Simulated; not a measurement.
# Sc3Cu2: one candidate of a structure search, part 2 of 2

The task: take a trial cell of Sc3Cu2 to zero force and stress.

DFT PBE, scalar-relativistic, plane waves, PAW. The steps go on from the part before.

## Step 4: Spin check on a coarse mesh

The input, input.yaml:

```yaml
crystal:
  lattice:
    - [4.9034225211, 0.0, 0.0]
    - [0.0, 4.9034225211, 0.0]
    - [0.0, 0.0, 4.9034225211]
  atoms:
    - { symbol: Sc, position: [0.0, 0.5, 0.5], spin: 1.0 }
    - { symbol: Sc, position: [0.5, 0.0, 0.5], spin: 1.0 }
    - { symbol: Sc, position: [0.5, 0.5, 0.0], spin: 1.0 }
    - { symbol: Cu, position: [0.0, 0.0, 0.0] }
    - { symbol: Cu, position: [0.5, 0.5, 0.5] }
basis:
  ecutwfc: 420
kpoints:
  mp_grid: { grid: [4, 4, 4] }
hamiltonian:
  xc: pbe
scf:
  occupations: { method: gaussian, width: 0.1 }
  lower_state_search: "off"
output:
  forces: true
  stress: true
  eigenvalues: true
  populations: true
magnetization:
  spin_polarized: true
```

Launch:

```console
> dft run input.yaml --threads 1 --pin off --max-ram 2560MiB --backend cpu --events-out ev --progress --plain --runs-dir out
```

The log of the run, cut to the lines that bear on the results:

```text
[...]
SCF converged after 23 iterations
Magnetization: 0.6243 μB (35.8122 up, 35.1878 down)
Absolute magnetization: 0.6376 μB (∫|ρ↑−ρ↓|, with the PAW one-centre terms)
Spin contamination: 0.0045 ħ² per cell (⟨S²⟩ above its minimum at these occupations)
Per-site moments (μB) at R_I (Å): [(0.06199899906914268, 1.0113308949768751), (0.06199899906914269, 1.0113308949768751), (0.06199899906914273, 1.0113308949768751), (0.05426237541480891, 1.4302378677232173), (0.01982968730974546, 1.0113308949768751)]
Free energy (F): -19655.918161 eV
[...]
E sigma→0 (E₀):  -19655.894607 eV
Entropy (-TS):   -0.047107 eV (-9.421 meV/atom)
Fermi energy:    8.852525 eV
[...]
--- Forces (eV/Å), atoms counted from 1 ---
  atom   1  Sc     0.00000000    -0.00000000    -0.00000000
  atom   2  Sc     0.00000000    -0.00000000    -0.00000000
  atom   3  Sc     0.00000000    -0.00000000    -0.00000000
  atom   4  Cu    -0.00000000    -0.00000000    -0.00000000
  atom   5  Cu     0.00000000     0.00000000     0.00000000
[...]
--- Stress (GPa, compression-positive) ---
        0.039083      -0.000000       0.000000
        0.000000       0.039083       0.000000
        0.000000       0.000000       0.039083
  P = ⅓ Tr σ = 0.0391 GPa (0.391 kbar)
--- Band table (eV; the first three rows and the last of 20) ---
[...]
--- Löwdin populations: 5 sites ---
  site symbol       q [e]    m [muB]
     0     Sc     10.8405     0.1445
     1     Sc     10.8405     0.1445
     2     Sc     10.8405     0.1445
     3     Cu     18.9496    -0.0021
     4     Cu     18.7402     0.0037
  spilling = 0.011109 (of n_electrons = 71.000000)
```

It took 17 s on 1 thread of Intel Xeon at 2.70GHz, shared host; peak memory 0.46 GiB.

Site by site:

```
atom  moment in the atom's sphere (μB)  Löwdin electrons
 Sc1                              0.06             10.84
 Sc2                              0.06             10.84
 Sc3                              0.06             10.84
 Cu4                              0.05             18.95
 Cu5                              0.02             18.74
```

The Löwdin counts miss 0.79 of the 71 electrons, which the atomic orbitals do not span, so they are no charges.

The same cell is solved with trial moments on Sc. The largest site moment that stays is 0.06 μB and the cell's total 0.62 μB. The workflow keeps spin only above 0.25 μB on a site, so the next run goes without spin, although a moment survived, so a magnetic state may lie a little lower.

## Step 5: Final relaxation

The end of the coarse run is made exact in the group found at a tolerance of 0.06 Å and reduced to its primitive cell.

The input, input.yaml:

```yaml
crystal:
  lattice:
    - [4.9034225211, 0.0, 0.0]
    - [0.0, 4.9034225211, 0.0]
    - [0.0, 0.0, 4.9034225211]
  atoms:
    - { symbol: Sc, position: [0.0, 0.5, 0.5] }
    - { symbol: Sc, position: [0.5, 0.0, 0.5] }
    - { symbol: Sc, position: [0.5, 0.5, 0.0] }
    - { symbol: Cu, position: [0.0, 0.0, 0.0] }
    - { symbol: Cu, position: [0.5, 0.5, 0.5] }
basis:
  ecutwfc: 420
kpoints:
  mp_grid: { grid: [8, 8, 8] }
hamiltonian:
  xc: pbe
scf:
  occupations: { method: gaussian, width: 0.1 }
output:
  forces: true
  stress: true
  eigenvalues: true
relax:
  adjacent_minimum: "off"
  f_tol: 0.01
  max_steps: 80
  cell: { stress_tol: 0.05 }
```

Launch:

```console
> dft run input.yaml --threads 1 --pin off --max-ram 2560MiB --backend cpu --events-out ev --progress --plain --runs-dir out
```

The log of the run, cut to the lines that bear on the results:

```text
Warning: RAYON_NUM_THREADS=1 ignored (pool sized by the plan → 1); use --threads N
[...]
[... 4 set-up lines as earlier in the session ...]
[...]
Crystal: 5 atoms, lattice volume = 117.896 Å³
Basis set: ecut = 420 eV, 2325 PW (Γ), exchange–correlation on 72×72×72 points (8 copies of the dense FFT grid, shifted against one another)
Bands: 43, of which v1, the nominal top of the filled ones, is band 36 counted from 1 (35 counted from 0)
[... 1 set-up line as earlier in the session ...]
Space group: Pm-3m (ITA 221), of the structure as read, at distance tolerance 4.9e-5 Å
k-points: 35 of 512
[...]
SCF iter   1: F=—  HF=-19655.935750 eV  |F-HF|=—  |Δ(HF+E_count)|=         —  Δρ=8.02e-3  dr2=1.76e-1  ethr=1.77e-3  ⟨swp⟩=5.2  Hψ=5180  notcnv=0
[...]
--- Stress (GPa, compression-positive) ---
        0.021476       0.000000      -0.000000
        0.000000       0.021476       0.000000
       -0.000000       0.000000       0.021476
  P = ⅓ Tr σ = 0.0215 GPa (0.215 kbar)
--- Band table (eV; the first three rows and the last of 35) ---
[...]
--- Relaxed structure (2 steps of the walk, 2 accepted, 1 SCFs on fresh bases) ---
  F+E_penalty+E_count = -19655.90634169 eV   max|allowed force component| = 2.143e-29 eV/Å   (the final SCF, on the basis selected at the relaxed cell)
  cell:  # Å, volume = 118.1547 Å³
    - [4.907010155926542, -1.805559322863034e-35, 0.0]
    - [-1.805559322863034e-35, 4.907010155926542, 0.0]
    - [2.407412430484045e-35, 0.0, 4.907010155926542]
  atoms:
    - { symbol: Sc, position: [-1.5506334389011772e-35, 0.5, 0.5] }
    - { symbol: Sc, position: [0.5, 2.454828663168088e-37, 0.5] }
    - { symbol: Sc, position: [0.5, 0.5, 7.037175501081862e-36] }
    - { symbol: Cu, position: [3.927725861068946e-36, -9.819314652672367e-37, -1.963862930534473e-36] }
    - { symbol: Cu, position: [0.5, 0.5, 0.5] }
```

Run time: 39 s. Hardware: 1 thread of Intel Xeon at 2.70GHz, shared host; peak memory 0.5 GiB.

Step by step:

```
step  E - E(step 1) (eV/cell)  largest force component (eV/Å)  pressure (GPa)  volume (Å³)
   1                   0.0000                          0.0000            0.14       117.90
   2                  -0.0001                          0.0000            0.02       118.15
   3                  -0.0001                          0.0000            0.02       118.15
```

Step 1 is the start. Step 3 repeats the geometry before it on a plane-wave basis chosen anew for that cell, so its energy need not be comparable with the rows above.

|  | before | after | change |
| --- | --- | --- | --- |
| a (Å) | 4.903 | 4.907 | +0.1 % |
| b (Å) | 4.903 | 4.907 | +0.1 % |
| c (Å) | 4.903 | 4.907 | +0.1 % |
| volume (Å³/atom) | 23.58 | 23.63 | +0.2 % |
| shortest distance (Å) | 2.452 | 2.454 | +0.1 % |
| space group (0.01 Å) | Pm-3m | Pm-3m | same |

Forces and stress were held to the start's 48 operations: a distortion of lower symmetry was not tested.

## Step 6: What came out

What follows sums up all 2 parts. Changes of volume or cell count from the first structure of part 1.

| quantity | value |
| --- | --- |
| symmetry at the end (tolerance 0.05 Å) | space group Pm-3m (No. 221) |
| conventional cell | a = 4.907 Å, b = 4.907 Å, c = 4.907 Å, α = 90.00°, β = 90.00°, γ = 90.00° |
| volume | 23.63 Å³/atom |
| energy over the elements | +0.38 eV/atom |
| gap on the mesh | none (metal) |

In words: The space group Pm-3m (No. 221) is kept, and the volume per atom grows by 28.2 % from the first guess. The formation energy is positive, so the separate elements lie lower. No finished test with a distortion of lower symmetry is shown, so the end may be a saddle point. Other magnetic orders were not searched.
